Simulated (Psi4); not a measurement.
# doublet [SiHF3]+: levels of theory compared

We compute a comparison of 5 runs (U-r2SCAN/def2-SVPD, UBLYP/def2-SVPD, UPBE/def2-SVPD, USVWN5/def2-SVPD, UTPSS/def2-SVPD) of doublet [SiHF3]+. 

The results are computed with Psi4 1.11.

2 further runs of the same task are left out: 1 that didn't finish, 1 set aside as unsound or not needed.

### Step 1. The system as given

[SiHF3]+ has 5 atoms, charge +1, and is taken as a doublet. As SMILES of the parent species, `F[SiH](F)F`. The coordinates come from a PBE0-D4/def2-TZVP relaxation. That shape belongs to the parent species and isn't relaxed for this state.

Bond lengths: F1–Si2 1.573 Å, Si2–F3 1.573 Å, Si2–F4 1.573 Å, Si2–H5 1.461 Å. Angles: F1–Si2–F3 108.3°, F1–Si2–F4 108.3°, F3–Si2–F4 108.3°, F1–Si2–H5 110.7°, F3–Si2–H5 110.7°, F4–Si2–H5 110.7°.

### Step 2. Energy and forces at U-r2SCAN/def2-SVPD (run 1)

The input, calc.inp:

```
memory 1600 mb

molecule molecule1 {
  1 2
  F
  Si 1 R2
  F 2 R3 1 A3
  F 2 R4 3 A4 1 D4
  H 2 R5 3 A5 4 D5

  R2 = 1.573002
  R3 = 1.572886
  A3 = 108.25026
  R4 = 1.572896
  A4 = 108.25417
  D4 = 117.13177
  R5 = 1.461334
  A5 = 110.66611
  D5 = 121.43487
  symmetry c1
  no_reorient
  no_com
}

set reference uks
set puream true
set e_convergence 1e-09
set d_convergence 1e-08
set scf_type pk
set dft_radial_points 99
set dft_spherical_points 590
set maxiter 100

e, wfn = gradient("r2scan/def2-SVPD", return_wfn=True)
```

Started as:

```
$ psi4 -n 1 calc.inp calc.out
```

calc.out:

```text
[...]
  Running in c1 symmetry.
[...]
  Nuclear repulsion =  188.407849821203115
[...]
  Multiplicity = 2
[...]
  Nalpha       = 21
  Nbeta        = 20
[...]
    Number of basis functions: 101
[...]
   @UKS iter   1:  -588.71643308536159    2.72704e-01   5.72543e-03 ADIIS/DIIS
[...]
   @UKS iter  13:  -588.84217447595051   -1.11413e-11   4.52567e-09 DIIS
[...]
   @S^2 Observed:                7.574696901E-01
[...]
  @UKS Final Energy:  -588.84217447595051
   => Energetics <=
    Nuclear Repulsion Energy =            188.4078498212031150
    One-Electron Energy =               -1181.6934416491158117
    Two-Electron Energy =                 456.6771782998762319
    DFT Exchange-Correlation Energy =     -52.2337609479140852
    Empirical Dispersion Energy =           0.0000000000000000
    VV10 Nonlocal Energy =                  0.0000000000000000
    Total Energy =                       -588.8421744759505145
[...]
  -Total Gradient:
     Atom            X                  Y                   Z
    ------   -----------------  -----------------  -----------------
       1       -0.016457495647    -0.010067576728     0.017737384871
       2        0.069352038223     0.042386190376     0.030723218878
       3       -0.016419938140     0.013786473530    -0.015126614919
       4        0.004778093146    -0.020894332355    -0.015150182491
       5       -0.041148532623    -0.025155109054    -0.018187152280
[...]
```

It took 1.9 min on 1 thread of Intel Xeon Platinum 8259CL at 2.50GHz (Skylake/Cascade Lake), shared host; peak memory 0.72 GiB.

### Step 3. Energy and gradient at UBLYP/def2-SVPD (run 2)

The input, input.dat:

```
memory 1600 MB

molecule system {
  1 2
  F     -0.447100    -0.082200     1.491300
  Si     0.040700     0.001700    -0.001800
  F     -0.597100     1.281400    -0.657200
  F     -0.495900    -1.263300    -0.767200
  H      1.499400     0.062400    -0.065100
  units angstrom
  symmetry c1
}

set {
  basis def2-SVPD
  reference uks
  puream true
  e_convergence 1e-09
  d_convergence 1e-08
  scf_type pk
  dft_radial_points 99
  dft_spherical_points 590
  maxiter 100
}

gradient('blyp')
```

Started as:

```
$ psi4 -i input.dat -o output.dat -n 1
```

output.dat:

```text
[...]
  Running in c1 symmetry.
[...]
  Nuclear repulsion =  188.407850402666924
[...]
  Multiplicity = 2
[...]
  Nalpha       = 21
  Nbeta        = 20
[...]
    Number of basis functions: 101
[...]
   @UKS iter   1:  -588.83719537928266    3.36323e-01   6.24605e-03 DIIS/ADIIS
[...]
   @UKS iter  13:  -588.97990812872229   -6.82121e-13   3.79781e-09 DIIS
[...]
   @S^2 Observed:                7.534071276E-01
[...]
  @UKS Final Energy:  -588.97990812872229
   => Energetics <=
    Nuclear Repulsion Energy =            188.4078504026669236
    One-Electron Energy =               -1181.4848331923458318
    Two-Electron Energy =                 456.4341017860006673
    DFT Exchange-Correlation Energy =     -52.3370271250441164
    Empirical Dispersion Energy =           0.0000000000000000
    VV10 Nonlocal Energy =                  0.0000000000000000
    Total Energy =                       -588.9799081287222862
[...]
  -Total Gradient:
     Atom            X                  Y                   Z
    ------   -----------------  -----------------  -----------------
       1       -0.005993768463     0.001467222454    -0.039380086042
       2        0.059911460935     0.002499664562    -0.002665547493
       3       -0.001854539599    -0.035314070859     0.018530436406
       4       -0.004606359503     0.033321163528     0.021521215480
       5       -0.047513976786    -0.001976930167     0.002058305831
[...]
```

Wall time 58 s (1 thread of Intel Xeon Platinum 8259CL at 2.50GHz (Skylake/Cascade Lake), shared host); peak memory 0.65 GiB.

Runs 3 to 4 aren't shown in full; the table further down has their settings and results.

### Step 4. The energy at UTPSS/def2-SVPD (run 5)

The input, f3hsi.py:

```python
import psi4

psi4.set_memory('1600 MB')
psi4.set_num_threads(1)
psi4.core.set_output_file('f3hsi.out', False)

molecule = psi4.geometry("""
1 2
F     -0.447100    -0.082200     1.491300
Si     0.040700     0.001700    -0.001800
F     -0.597100     1.281400    -0.657200
F     -0.495900    -1.263300    -0.767200
H      1.499400     0.062400    -0.065100
symmetry c1
no_reorient
no_com
""")

options = {'reference': 'uks', 'puream': True, 'e_convergence': 1e-09, 'd_convergence': 1e-08, 'scf_type': 'pk', 'dft_radial_points': 99, 'dft_spherical_points': 590, 'maxiter': 100}
psi4.set_options(options)

energy_value, wavefunction = psi4.energy('tpss/def2-SVPD', return_wfn=True)
print(f'total energy {energy_value:.8f} hartree = {energy_value * 27.211386:.5f} eV')
for k, v in sorted(psi4.core.scalar_variables().items()):
    print(f'{k:45s} {v:18.10f}')
```

Started as:

```
$ python f3hsi.py
```

f3hsi.out:

```text
[...]
  Running in c1 symmetry.
[...]
  Nuclear repulsion =  188.407850402666924
[...]
  Multiplicity = 2
[...]
  Nalpha       = 21
  Nbeta        = 20
[...]
    Number of basis functions: 101
[...]
   @UKS iter   1:  -588.91129530501246    2.94845e-01   5.75086e-03 DIIS/ADIIS
[...]
   @UKS iter  14:  -589.03524112263335   -1.13687e-12   2.05921e-09 DIIS
[...]
   @S^2 Observed:                7.552335546E-01
[...]
  @UKS Final Energy:  -589.03524112263335
   => Energetics <=
    Nuclear Repulsion Energy =            188.4078504026669236
    One-Electron Energy =               -1181.6583111073905457
    Two-Electron Energy =                 456.6249509859155751
    DFT Exchange-Correlation Energy =     -52.4097314038252904
    Empirical Dispersion Energy =           0.0000000000000000
    VV10 Nonlocal Energy =                  0.0000000000000000
    Total Energy =                       -589.0352411226333516
[...]
 Multipole Moments:
 ------------------------------------------------------------------------------------
     Multipole            Electronic (a.u.)      Nuclear  (a.u.)        Total (a.u.)
 ------------------------------------------------------------------------------------
 L = 1.  Multiply by 2.5417464519 to convert [e a0] to [Debye]
 Dipole X            :         23.2015359          -22.2830836            0.9184524
 Dipole Y            :          0.9654943           -0.9272886            0.0382057
 Dipole Z            :         -1.0070619            0.9671618           -0.0399000
 Magnitude           :                                                    0.9201122
[...]
```

Standard output:

```text
total energy -589.03524112 hartree = -16028.46531 eV
CURRENT ENERGY                                   -589.0352411226
CURRENT REFERENCE ENERGY                         -589.0352411226
DD SOLVATION ENERGY                                 0.0000000000
DFT FUNCTIONAL TOTAL ENERGY                      -589.0352411226
DFT TOTAL ENERGY                                 -589.0352411226
DFT VV10 ENERGY                                     0.0000000000
DFT XC ENERGY                                     -52.4097314038
GRID ELECTRONS ALPHA                               20.9999975105
GRID ELECTRONS BETA                                19.9999977262
GRID ELECTRONS TOTAL                               40.9999952368
NUCLEAR REPULSION ENERGY                          188.4078504027
ONE-ELECTRON ENERGY                             -1181.6583111074
PCM POLARIZATION ENERGY                             0.0000000000
PE ENERGY                                           0.0000000000
SCF ITERATION ENERGY                             -589.0352411226
SCF ITERATIONS                                     14.0000000000
SCF TOTAL ENERGY                                 -589.0352411226
TWO-ELECTRON ENERGY                               456.6249509859
XC GRID RADIAL POINTS                              99.0000000000
XC GRID SPHERICAL POINTS                          590.0000000000
XC GRID TOTAL POINTS                           282359.0000000000
```

Wall time 1.9 min (1 thread of Intel Xeon Platinum 8259CL at 2.50GHz (Skylake/Cascade Lake), shared host); peak memory 0.72 GiB.

### Step 5. Overview of the runs

| run | level | task | energy (Eh) | HOMO energy (eV) | LUMO energy (eV) | ⟨S²⟩ | wall time |
| --- | --- | --- | --- | --- | --- | --- | --- |
| 1 | U-r2SCAN/def2-SVPD | gradient | -588.842174 | -18.14 | -17.41 | 0.757 | 1.9 min |
| 2 | UBLYP/def2-SVPD | gradient | -588.979908 | -17.56 | -17.31 | 0.753 | 58 s |
| 3 | UPBE/def2-SVPD | energy | -588.567454 | -17.63 | -17.37 | 0.753 | 55 s |
| 4 | USVWN5/def2-SVPD | gradient | -585.947980 | -17.80 | -17.61 | 0.752 | 28 s |
| 5 | UTPSS/def2-SVPD | energy | -589.035241 | -17.79 | -17.32 | 0.755 | 1.9 min |

### Step 6. Outcome

```
                                 quantity          value
                      run 5: total energy  -589.03524 Eh
run 5: HOMO energy (highest over α and β)      -17.79 eV
 run 5: LUMO energy (lowest over α and β)      -17.32 eV
                              run 5: ⟨S²⟩          0.755
```

Totals of different functionals can't be ranked against each other. All runs together took 6.1 min, the longest 1.9 min.
